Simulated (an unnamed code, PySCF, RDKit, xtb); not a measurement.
# Which structure has the formula Ga2SiH3F?, part 3 of 3

Only the formula Ga2SiH3F is given. Aim: find the structure of lowest free energy at 298.15 K, then its properties.

xtb, the unnamed code and PySCF; isolated molecules. The steps go on from the part before.

## (12) c681b at CCSD(T)/def2-SVP

File input.yaml:

```yaml
crystal:
  periodic: [false, false, false]
  atoms:
    - {symbol: F, position_ang: [-2.340203, 2.316816, -0.347032]}
    - {symbol: Ga, position_ang: [-3.416582, 0.581638, -0.060041]}
    - {symbol: Ga, position_ang: [-3.338584, 3.006869, 1.215481]}
    - {symbol: Si, position_ang: [-2.343559, -0.594907, -1.983449]}
    - {symbol: H, position_ang: [-2.584943, 0.146851, -3.265965]}
    - {symbol: H, position_ang: [-2.861326, -1.990549, -2.169861]}
    - {symbol: H, position_ang: [-0.858280, -0.691181, -1.788682]}
basis:
  gaussian:
    orbitals: def2-SVP
total_charge: 0
correlation:
  method: ccsd_t
  frozen_orbitals: {H: 0, Si: 5, F: 1, Ga: 9}
```

Run with:

```console
$ dft run input.yaml --threads 2 --pin off --max-ram 4350MiB --events-out events.jsonl --progress --plain --runs-dir runs
```

The log of the run, shortened:

```text
Warning: RAYON_NUM_THREADS=2 ignored (pool sized by the plan → 2); use --threads N
Functional definition: HF
  name "HF"
[...]
1086 factors; integrals over basis functions are off by at most 1.1e-3 eV
[...]
mean field -115266.91567656 eV, -4235.9810203921 hartree, gradient 2.9e-6 eV, S^2 0.000000; 0 other end points of the search recorded, 0 dependent functions left out
24 core orbitals not correlated: weight in the atoms' cores, before any rotation towards them, 1.000 or more for the frozen orbitals, at most 0.000 for the correlated occupied ones
reference -115266.91567656 eV, -4235.9810203921 hartree; 20, 20 occupied and 67, 67 virtual orbitals, 1086 factors
second order -18.66348096 eV of doubles, -0.00000000 eV of singles
cycle   1  -18.26287724 eV  change    4.0e-1 eV  update   1.4e-1
[...]
cycle  10  -19.17332166 eV  change   -1.2e-5 eV  update   2.2e-5
perturbative correction -0.61196773 eV, -0.0224893992 hartree
Total energy: -115286.70096595 eV, -4236.7081163661 hartree
```

Wall time 21 s (2 threads of AMD EPYC 7R43 (Zen 3), shared host).


## (13) Putting it together

Energies in kcal/mol from c681b; G adds the thermal terms to the CCSD(T)/def2-SVP + MP2/def2-TZVPP - MP2/def2-SVP energy.

| label | SMILES | spin | PBE0-D3(BJ)/def2-SVP | HF/def2-SVP | MP2/def2-SVP | CCSD(T)/def2-SVP + MP2/def2-TZVPP - MP2/def2-SVP | G | share at equilibrium | T1 |
| --- | --- | --- | --- | --- | --- | --- | --- | --- | --- |
| c681b | [SiH3][Ga]1[F][Ga]1 ‡ | singlet | 0.0 | 0.0 | 0.0 | 0.0 | 0.0 | 74.8 % | 0.015 |
| c044 | [SiH3][Ga][F][Ga] ‡ | singlet | -0.4 | 1.2 | 1.5 | 0.5 | 0.6 | 25.0 % | 0.014 |
| c308a | [F]1[Ga][SiH2][GaH]1 ‡ | singlet | 1.7 | 5.4 | 1.6 | 3.3 | 3.4 | 0.2 % | 0.015 |

‡ marks the bonded skeleton alone, with all bonds drawn single: no Lewis structure was assigned that passes a check against the bond lengths.

Lowest found: c681b, `[SiH3][Ga]1[F][Ga]1` ‡, a singlet of point group Cs. Angles: F1–Ga3–Ga2 48.6°, Ga3–Ga2–Si4 139.7°, Ga2–Si4–H5 110.9°, Ga2–Si4–H6 112.7°, Ga2–Si4–H7 110.8°, H5–Si4–H6 107.3°, H5–Si4–H7 107.6°, H6–Si4–H7 107.3°.

```xyz
7

F    -2.3402    2.3168   -0.3470
Ga   -3.4166    0.5816   -0.0600
Ga   -3.3386    3.0069    1.2155
Si   -2.3436   -0.5949   -1.9834
H    -2.5849    0.1469   -3.2660
H    -2.8613   -1.9905   -2.1699
H    -0.8583   -0.6912   -1.7887
```

‡ marks the bonded skeleton alone, with all bonds drawn single: no Lewis structure was assigned that passes a check against the bond lengths.

## (14) Density, orbitals and dipole (PBE0/def2-TZVPD)

input.yaml, as its differences from that of step 12:

```diff
@@ -12,6 +12,5 @@
   gaussian:
-    orbitals: def2-SVP
-total_charge: 0
-correlation:
-  method: ccsd_t
-  frozen_orbitals: {H: 0, Si: 5, F: 1, Ga: 9}
+    orbitals: def2-TZVPD
+hamiltonian:
+  xc: {name: PBE0}
+output: {forces: true, orbitals: {seedname: orbitals}}
```

Run with:

```console
$ dft run input.yaml --threads 2 --pin off --max-ram 4350MiB --events-out events.jsonl --progress --plain --runs-dir runs
```

The log of the run, shortened:

```text
Warning: RAYON_NUM_THREADS=2 ignored (pool sized by the plan → 2); use --threads N
[... 2 set-up lines as earlier in the session ...]
[...]
1494 factors; their error is unknown
[...]
mean field -115382.22101730 eV, -4240.2184135074 hartree, gradient 7.2e-5 eV, S^2 0.000000; 0 other end points of the search recorded, 0 dependent functions left out
[...]
reference -115382.22105797 eV, -4240.2184150019 hartree; 44, 44 occupied and 174, 174 virtual orbitals, 1494 factors
[...]
Atom 2 at    -3.338584     3.006869     1.215481 Å, force    -0.053413    -0.015033     0.054286 eV/Å
Atom 3 at    -2.343559    -0.594907    -1.983449 Å, force     0.062235    -0.057021    -0.106318 eV/Å
Atom 4 at    -2.584943     0.146851    -3.265965 Å, force     0.022185    -0.075128     0.108295 eV/Å
Atom 5 at    -2.861326    -1.990549    -2.169861 Å, force     0.048530     0.119135     0.011122 eV/Å
Atom 6 at    -0.858280    -0.691181    -1.788682 Å, force    -0.130714    -0.000583    -0.023307 eV/Å
Dipole moment:    -0.213038     0.188852     0.356581 e Å
```

Wall time 14 s (2 threads of AMD EPYC 7R43 (Zen 3), shared host); peak memory 0.79 GiB.

## (15) Frequencies after a tight-binding relaxation (GFN2-xTB)

File start.xyz:

```xyz
7
c681b
F     -2.340203     2.316816    -0.347032
Ga    -3.416582     0.581638    -0.060041
Ga    -3.338584     3.006869     1.215481
Si    -2.343559    -0.594907    -1.983449
H     -2.584943     0.146851    -3.265965
H     -2.861326    -1.990549    -2.169861
H     -0.858280    -0.691181    -1.788682
```

Run with:

```console
$ xtb start.xyz --gfn 2 --ohess tight
```

The log of the run, shortened:

```text
[...]
         ::                     SUMMARY                     ::
         :::::::::::::::::::::::::::::::::::::::::::::::::::::
         :: total energy             -10.467653263400 Eh    ::
         :: gradient norm              0.000067553509 Eh/a0 ::
         :: HOMO-LUMO gap              2.252112508029 eV    ::
         ::.................................................::
         :: SCC energy               -10.491014078346 Eh    ::
         :: -> isotropic ES            0.038295591534 Eh    ::
         :: -> anisotropic ES          0.005388266509 Eh    ::
         :: -> anisotropic XC          0.001384919984 Eh    ::
         :: -> dispersion             -0.004825519128 Eh    ::
         :: repulsion energy           0.023360814945 Eh    ::
         :: add. restraining           0.000000000000 Eh    ::
         :: total charge               0.000000000000 e     ::
         :::::::::::::::::::::::::::::::::::::::::::::::::::::
[...]
          | TOTAL ENERGY              -10.467653263400 Eh   |
          | TOTAL ENTHALPY            -10.435452015494 Eh   |
          | TOTAL FREE ENERGY         -10.482700258473 Eh   |
          | GRADIENT NORM               0.000067557742 Eh/α |
[...]
```

## (16) Electronic excitations (TD-CAM-B3LYP/def2-SVPD)

An in-house driver calls PySCF's response routines at TD-CAM-B3LYP/def2-SVPD; it has no typed input.

The log of the run:

```text
coarse grid: 33960 points
cycle   1  E = -4240.3453523186  dE = -1.167e+00  |g| = 7.920e-01  |ddm| = 2.646e+00
cycle   2  E = -4240.1732025642  dE =  1.721e-01  |g| = 1.338e+00  |ddm| = 1.594e+00
cycle   3  E = -4240.4482921874  dE = -2.751e-01  |g| = 1.510e-01  |ddm| = 7.942e-01
cycle   4  E = -4240.4514283377  dE = -3.136e-03  |g| = 3.875e-02  |ddm| = 1.592e-01
cycle   5  E = -4240.4517194990  dE = -2.912e-04  |g| = 3.984e-03  |ddm| = 8.393e-02
cycle   6  E = -4240.4517331520  dE = -1.365e-05  |g| = 1.986e-03  |ddm| = 2.703e-02
cycle   7  E = -4240.4517349065  dE = -1.754e-06  |g| = 7.013e-04  |ddm| = 7.953e-03
final grid: 66232 points
cycle   8  E = -4240.4517025453  dE = -1.698e-07  |g| = 8.274e-04  |ddm| = 2.966e-03
cycle   9  E = -4240.4517025026  dE =  4.270e-08  |g| = 1.050e-03  |ddm| = 1.441e-03
cycle  10  E = -4240.4517026400  dE = -1.373e-07  |g| = 9.465e-05  |ddm| = 7.029e-04
cycle  11  E = -4240.4517026420  dE = -1.981e-09  |g| = 3.641e-05  |ddm| = 1.341e-04
cycle  12  E = -4240.4517026426  dE = -6.639e-10  |g| = 7.391e-06  |ddm| = 1.666e-04
converged SCF energy = -4240.4517026426

Static polarisability (au): isotropic 121.352, principal 80.043 90.561 193.451

Singlet excitations
state   eV       nm        f      main configurations
  1   2.0715    598.5   0.00126   H->L 0.97
  2   3.3195    373.5   0.00937   H->L+2 0.95
  3   3.7435    331.2   0.14510   H->L+3 0.71, H->L+1 0.23
  4   3.9129    316.9   0.45928   H->L+1 0.72, H->L+3 0.24
  5   5.1688    239.9   0.02985   H->L+4 0.89
  6   5.2864    234.5   0.01565   H-1->L 0.97
  7   5.3793    230.5   0.23184   H->L+5 0.82
  8   5.9305    209.1   0.26312   H->L+6 0.82

Triplet excitations (Tamm-Dancoff, eV): 1.4434 2.4310 2.8360
```

The roots found:

```
excited state  energy (eV)  strength
            1        2.071    0.0013
            2        3.320    0.0094
            3        3.744    0.1451
            4        3.913    0.4593
            5        5.169    0.0299
            6        5.286    0.0157
            7        5.379    0.2318
            8        5.931    0.2631
```

## (17) NMR shieldings (GIAO PBE0/pcSseg-1)

An in-house driver calls PySCF's response routines at GIAO PBE0/pcSseg-1; it has no typed input.

The log of the run:

```text
coarse grid: 33960 points
cycle   1  E = -4239.5736498059  dE = -1.186e+00  |g| = 1.357e+00  |ddm| = 2.564e+00
cycle   2  E = -4239.0771894051  dE =  4.965e-01  |g| = 2.187e+00  |ddm| = 1.968e+00
cycle   3  E = -4239.6977865571  dE = -6.206e-01  |g| = 5.234e-01  |ddm| = 1.290e+00
cycle   4  E = -4239.7396669460  dE = -4.188e-02  |g| = 8.683e-02  |ddm| = 3.327e-01
cycle   5  E = -4239.7403945159  dE = -7.276e-04  |g| = 1.347e-02  |ddm| = 8.034e-02
cycle   6  E = -4239.7404235850  dE = -2.907e-05  |g| = 4.446e-03  |ddm| = 1.630e-02
cycle   7  E = -4239.7404276797  dE = -4.095e-06  |g| = 1.312e-03  |ddm| = 6.410e-03
final grid: 66232 points
cycle   8  E = -4239.7403956297  dE =  2.849e-08  |g| = 1.931e-03  |ddm| = 3.063e-03
cycle   9  E = -4239.7403951147  dE =  5.150e-07  |g| = 2.867e-03  |ddm| = 3.859e-03
cycle  10  E = -4239.7403961006  dE = -9.859e-07  |g| = 2.079e-04  |ddm| = 2.049e-03
cycle  11  E = -4239.7403961089  dE = -8.347e-09  |g| = 2.239e-05  |ddm| = 1.731e-04
cycle  12  E = -4239.7403961091  dE = -1.301e-10  |g| = 7.055e-06  |ddm| = 4.416e-05
converged SCF energy = -4239.7403961091

GIAO shielding tensors (ppm)
atom      isotropic    diamagn.    paramagn.     s11        s22        s33       span
  0 F       80.538     474.465    -393.928   -289.162    -11.166    541.941    831.103
  1 Ga    1024.768    2637.078   -1612.311   -314.607   1276.150   2112.761   2427.368
  2 Ga    1798.750    2636.419    -837.670   1285.551   1981.073   2129.625    844.074
  3 Si     467.974     879.356    -411.382    456.141    467.575    480.206     24.065
  4 H       27.947      28.093      -0.146     24.615     26.406     32.820      8.206
  5 H       27.974      28.263      -0.290     25.089     25.932     32.900      7.812
  6 H       27.952      27.946       0.005     24.625     26.404     32.825      8.200
```

Isotropic shieldings (absolute, not shifts):

```csv
atoms,shielding (ppm)
F1,80.5
Ga2,1024.8
Ga3,1798.8
Si4,468.0
H5,27.95
H6,27.97
H7,27.95
```

## (18) The cation at the same geometry (PBE0/def2-TZVPD)

input.yaml, as its differences from that of step 14:

```diff
@@ -11,6 +11,5 @@
 basis:
-  gaussian:
-    orbitals: def2-TZVPD
-hamiltonian:
-  xc: {name: PBE0}
-output: {forces: true, orbitals: {seedname: orbitals}}
+  gaussian: {orbitals: def2-TZVPD}
+total_charge: 1
+magnetization: {spin_polarized: true, initial_magnetization: 1}
+hamiltonian: {xc: pbe0}
```

Run with:

```console
$ dft run input.yaml --threads 2 --pin off --max-ram 4350MiB --events-out events.jsonl --progress --plain --runs-dir runs
```

The log of the run, shortened:

```text
Warning: RAYON_NUM_THREADS=2 ignored (pool sized by the plan → 2); use --threads N
[... 2 set-up lines as earlier in the session ...]
[...]
1494 factors; their error is unknown
[...]
mean field -115375.01989898 eV, -4239.9537772903 hartree, gradient 3.8e-5 eV, S^2 0.761258; 0 other end points of the search recorded, 0 dependent functions left out
reference -115375.01993627 eV, -4239.9537786605 hartree; 44, 43 occupied and 174, 175 virtual orbitals, 1494 factors
Total energy: -115375.01993627 eV, -4239.9537786605 hartree
```

Wall time 16 s (2 threads of AMD EPYC 7R43 (Zen 3), shared host); peak memory 1 GiB.

Difference from the parent: 7.20 eV.

## (19) The anion at the same geometry (PBE0/def2-TZVPD)

input.yaml, as its differences from that of step 18:

```diff
@@ -12,4 +12,5 @@
   gaussian: {orbitals: def2-TZVPD}
-total_charge: 1
+total_charge: -1
 magnetization: {spin_polarized: true, initial_magnetization: 1}
-hamiltonian: {xc: pbe0}
+hamiltonian: {xc: {name: PBE0}}
+scf: {lower_state_search: "off"}
```

Run with:

```console
$ dft run input.yaml --threads 2 --pin off --max-ram 4350MiB --events-out events.jsonl --progress --plain --runs-dir runs
```

The log of the run, shortened:

```text
Warning: RAYON_NUM_THREADS=2 ignored (pool sized by the plan → 2); use --threads N
[... 2 set-up lines as earlier in the session ...]
[...]
1494 factors; their error is unknown
[...]
mean field -115383.12117719 eV, -4240.2514937731 hartree, gradient 4.9e-6 eV, S^2 0.754477; 0 other end points of the search recorded, 0 dependent functions left out
reference -115383.12122193 eV, -4240.2514954174 hartree; 45, 44 occupied and 173, 174 virtual orbitals, 1494 factors
Total energy: -115383.12122193 eV, -4240.2514954174 hartree
Checks for a lower state left out: stability, starts, cluster_reference, orbital_swaps, neighbouring_geometries, increment
```

It took 13 s on 2 threads of AMD EPYC 7R43 (Zen 3), shared host; peak memory 0.88 GiB.

Parent less the species with the added electron: 0.90 eV.

## (20) The triplet at the same geometry (PBE0/def2-TZVPD)

input.yaml, as its differences from that of step 19:

```diff
@@ -11,6 +11,9 @@
 basis:
-  gaussian: {orbitals: def2-TZVPD}
-total_charge: -1
-magnetization: {spin_polarized: true, initial_magnetization: 1}
-hamiltonian: {xc: {name: PBE0}}
-scf: {lower_state_search: "off"}
+  gaussian:
+    orbitals: def2-TZVPD
+total_charge: 0
+magnetization:
+  spin_polarized: true
+  initial_magnetization: 2
+hamiltonian:
+  xc: pbe0
```

Run with:

```console
$ dft run input.yaml --threads 2 --pin off --max-ram 4350MiB --events-out events.jsonl --progress --plain --runs-dir runs
```

The log of the run, shortened:

```text
Warning: RAYON_NUM_THREADS=2 ignored (pool sized by the plan → 2); use --threads N
[... 2 set-up lines as earlier in the session ...]
[...]
1494 factors; their error is unknown
[...]
mean field -115380.82680415 eV, -4240.1671771193 hartree, gradient 4.2e-5 eV, S^2 2.006747; 2 other end points of the search recorded, 0 dependent functions left out
reference -115380.82684176 eV, -4240.1671785013 hartree; 45, 43 occupied and 173, 175 virtual orbitals, 1494 factors
Total energy: -115380.82684176 eV, -4240.1671785013 hartree
```

It took 20 s on 2 threads of AMD EPYC 7R43 (Zen 3), shared host; peak memory 1 GiB.

It lies 1.39 eV above the singlet.

## (21) Summary of results

What follows sums up all 3 parts.

| quantity | value |
| --- | --- |
| lowest structure found | [SiH3][Ga]1[F][Ga]1 ‡, singlet, Cs |
| next finalist | [SiH3][Ga][F][Ga] ‡, singlet, 0.6 kcal/mol higher in G |
| share at equilibrium, among the finalists | 74.8 % |
| funnel | 76 starts, 55 minima at GFN2-xTB, 13 screening runs, 2 rescued, 5 relaxed, 3 ranked |
| harmonic wavenumbers, lowest and highest (PBE0-D3(BJ)/def2-SVP) | 57 and 2204 cm⁻¹ |
| rotational constants, same geometry | 0.2545, 0.02878, 0.02609 cm⁻¹ |
| dipole moment (PBE0/def2-TZVPD) | 2.19 D |
| HOMO energy (PBE0/def2-TZVPD) | -5.51 eV |
| LUMO energy (PBE0/def2-TZVPD) | -2.34 eV |
| HOMO–LUMO gap (PBE0/def2-TZVPD) | 3.16 eV |
| lowest excitation (TD-CAM-B3LYP/def2-SVPD) | 2.07 eV (f = 0.001) |
| strongest of the states computed, same level | 3.91 eV (f = 0.459) |
| lowest triplet excitation, same level, Tamm-Dancoff | 1.44 eV |
| vertical ionisation energy | 7.20 eV |
| vertical electron affinity | 0.90 eV |
| vertical triplet less singlet | +1.39 eV |

**Reading.** The lowest structure found is `[SiH3][Ga]1[F][Ga]1` ‡. Its margin of 0.6 kcal/mol is inside the likely error of CCSD(T)/def2-SVP + MP2/def2-TZVPP - MP2/def2-SVP with harmonic terms (about 1.5 kcal/mol), so the order of the first two is not settled. HF/def2-SVP and MP2/def2-SVP already put its bonding pattern lowest among the structures in one piece; PBE0-D3(BJ)/def2-SVP favours the singlet [SiH3][Ga][F][Ga] ‡. 2 minima inside the window were never screened. Lowest found is not proven lowest: the search is finite, and each finalist counts with one conformer. Patterns outside the rules of the enumeration were met only by chance.

‡ marks the bonded skeleton alone, with all bonds drawn single: no Lewis structure was assigned that passes a check against the bond lengths.
